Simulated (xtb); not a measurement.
# CH6BNSe (SMILES CB(N)[SeH]): GFN2-xTB (GBSA acetone, surface grid tight)

Wanted: a geometry optimisation of CH6BNSe. 

Program for the calculation: xtb 6.7.1.

3 further runs of the same task are left out: 3 set aside as unsound or not needed.

## 1. Starting point

CH6BNSe: 10 atoms, total charge 0, spin state singlet. As SMILES, `CB(N)[SeH]`. The shape was relaxed beforehand at GFN2-xTB. This is one conformer, not always the lowest. The run starts from this shape.

Bond lengths: C1–B2 1.580 Å, B2–N3 1.381 Å, B2–Se4 1.965 Å, C1–H5 1.090 Å, C1–H6 1.088 Å, C1–H7 1.090 Å, N3–H8 1.008 Å, N3–H9 1.006 Å, Se4–H10 1.433 Å. Some angles: C1–B2–N3 122.5°, C1–B2–Se4 120.1°, N3–B2–Se4 117.4°, B2–C1–H5 111.2°, B2–C1–H6 112.6°, B2–C1–H7 111.2°, B2–N3–H8 123.8°, B2–N3–H9 123.5°, B2–Se4–H10 97.0°, H5–C1–H6 107.5°.

## 2. A structure relaxation at GFN2-xTB (GBSA acetone, surface grid tight)

xtb.inp reads:

```
$gbsa
   gbsagrid=tight
$end
```

start.xyz reads:

```xyz
10

C     -0.79178900     0.77556300    -0.44072700
B      0.26746800    -0.24974800     0.12867400
N      0.11006600    -0.88066300     1.34719000
Se     1.88411200    -0.67074300    -0.90554300
H     -0.34171600     1.75244900    -0.61451900
H     -1.63644300     0.91918700     0.22907100
H     -1.18718300     0.44250400    -1.39982700
H      0.77299400    -1.53706300     1.72791200
H     -0.68067300    -0.73340300     1.95086800
H      1.60315600     0.18191800    -2.02310900
```

The run is started by

```console
xtb start.xyz -u 0 --gbsa acetone -I xtb.inp --opt > out.txt
```

What it wrote:

```text
* xtb version 6.7.1
[...]
      * Solvation model:               GBSA
        Solvent                        acetone
[...]
        Solvent mass                       5.8080E+01 g/mol
[...]
          :  # basis functions                  28          :
[...]
          :  # electrons                        24          :
[...]
          :  Hamiltonian                  GFN2-xTB          :
[...]
          :  net charge                          0          :
          :  unpaired electrons                  0          :
[...]
   *** convergence criteria satisfied after 12 iterations ***
[...]
   *** GEOMETRY OPTIMIZATION CONVERGED AFTER 4 ITERATIONS ***
[...]
   *** convergence criteria satisfied after 3 iterations ***
[...]
         ::                     SUMMARY                     ::
         :::::::::::::::::::::::::::::::::::::::::::::::::::::
         :: total energy             -12.576918894679 Eh    ::
         :: total w/o Gsasa/hb       -12.567564649540 Eh    ::
         :: gradient norm              0.000392120919 Eh/a0 ::
         :: HOMO-LUMO gap              4.997130765942 eV    ::
         ::.................................................::
         :: SCC energy               -12.715021058610 Eh    ::
         :: -> isotropic ES            0.042169589120 Eh    ::
         :: -> anisotropic ES          0.002292630042 Eh    ::
         :: -> anisotropic XC          0.004576807108 Eh    ::
         :: -> dispersion             -0.004844165252 Eh    ::
         :: -> Gsolv                  -0.011419738620 Eh    ::
         ::    -> Gelec               -0.002065493481 Eh    ::
         ::    -> Gsasa               -0.009197084724 Eh    ::
         ::    -> Ghb                 -0.004172711419 Eh    ::
         ::    -> Gshift               0.004015551005 Eh    ::
[...]
        12        2.0000           -0.3732263             -10.1560 (HOMO)
        13                         -0.1895851              -5.1589 (LUMO)
[...]
     #   Z          covCN         q      C6AA      α(0)
     1   6 C        3.677    -0.202    24.749     7.127
     2   5 B        2.633     0.324    16.988     6.961
     3   7 N        2.578    -0.357    29.220     8.028
     4  34 Se       1.840    -0.489   252.759    27.703
     5   1 H        0.925     0.048     2.341     2.393
     6   1 H        0.925     0.035     2.515     2.480
     7   1 H        0.925     0.048     2.341     2.393
     8   1 H        0.860     0.197     1.124     1.661
     9   1 H        0.860     0.199     1.111     1.651
    10   1 H        0.926     0.197     1.116     1.652
[...]
     #   Z sym  total        # sym  WBO       # sym  WBO       # sym  WBO
 ---------------------------------------------------------------------------
     1   6 C    3.979 --     2 B    1.027     6 H    0.983     5 H    0.968
                             7 H    0.968
     2   5 B    3.442 --     3 N    1.427     1 C    1.027     4 Se   0.934
     3   7 N    3.374 --     2 B    1.427     9 H    0.942     8 H    0.941
     4  34 Se   1.954 --    10 H    0.944     2 B    0.934
     5   1 H    0.998 --     1 C    0.968
     6   1 H    0.999 --     1 C    0.983
     7   1 H    0.998 --     1 C    0.968
     8   1 H    0.961 --     3 N    0.941
     9   1 H    0.960 --     3 N    0.942
    10   1 H    0.961 --     4 Se   0.944
 ---------------------------------------------------------------------------
[...]
molecular dipole:
                 x           y           z       tot (Debye)
 q only:       -0.977       0.244       0.642
   full:       -1.263       0.267       0.912       4.019
molecular quadrupole (traceless):
[...]
          | TOTAL ENERGY              -12.576918894679 Eh   |
          | GRADIENT NORM               0.000392120919 Eh/α |
          | HOMO-LUMO GAP               4.997130765942 eV   |
           -------------------------------------------------
[...]
```

Standard error:

```text
normal termination of xtb
```

Run time: 0.094 s. Hardware: 1 thread of Intel Xeon at 2.70GHz, shared host.

Step by step:

```
step  energy from the first frame kept (eV)
   0                                 0.0000
   1                                -0.0022
   2                                -0.0033
   3                                -0.0033
```

After the run. Bond lengths: C1–B2 1.580 Å, B2–N3 1.377 Å, B2–Se4 1.989 Å, C1–H5 1.089 Å, C1–H6 1.087 Å, C1–H7 1.089 Å, N3–H8 1.008 Å, N3–H9 1.006 Å, Se4–H10 1.427 Å. Some angles: C1–B2–N3 123.5°, C1–B2–Se4 119.4°, N3–B2–Se4 117.1°, B2–C1–H5 111.2°, B2–C1–H6 112.5°, B2–C1–H7 111.2°, B2–N3–H8 123.9°, B2–N3–H9 123.3°, B2–Se4–H10 97.3°, H5–C1–H6 107.6°.

## 3. Outcome

Level: GFN2-xTB (GBSA acetone, surface grid tight).

| quantity | value |
| --- | --- |
| total energy at the end | -12.57692 Eh |
| dipole moment | 4.02 D |
| HOMO energy | -10.16 eV |
| LUMO energy | -5.16 eV |
| HOMO–LUMO gap | 5.00 eV |
| dispersion energy | -12.72 kJ/mol |
| solvent term in the energy | -30.0 kJ/mol |
| mean polarisability (D4 model) | 62.0 bohr³ |

**Reading.** At the final geometry: Bond lengths: C1–B2 1.580 Å, B2–N3 1.377 Å, B2–Se4 1.989 Å, C1–H5 1.089 Å, C1–H6 1.087 Å, C1–H7 1.089 Å, N3–H8 1.008 Å, N3–H9 1.006 Å, Se4–H10 1.427 Å. Some angles: C1–B2–N3 123.5°, C1–B2–Se4 119.4°, N3–B2–Se4 117.1°, B2–C1–H5 111.2°, B2–C1–H6 112.5°, B2–C1–H7 111.2°, B2–N3–H8 123.9°, B2–N3–H9 123.3°, B2–Se4–H10 97.3°, H5–C1–H6 107.6°. The optimisation took 4 steps and changed the energy by -0.003 eV.
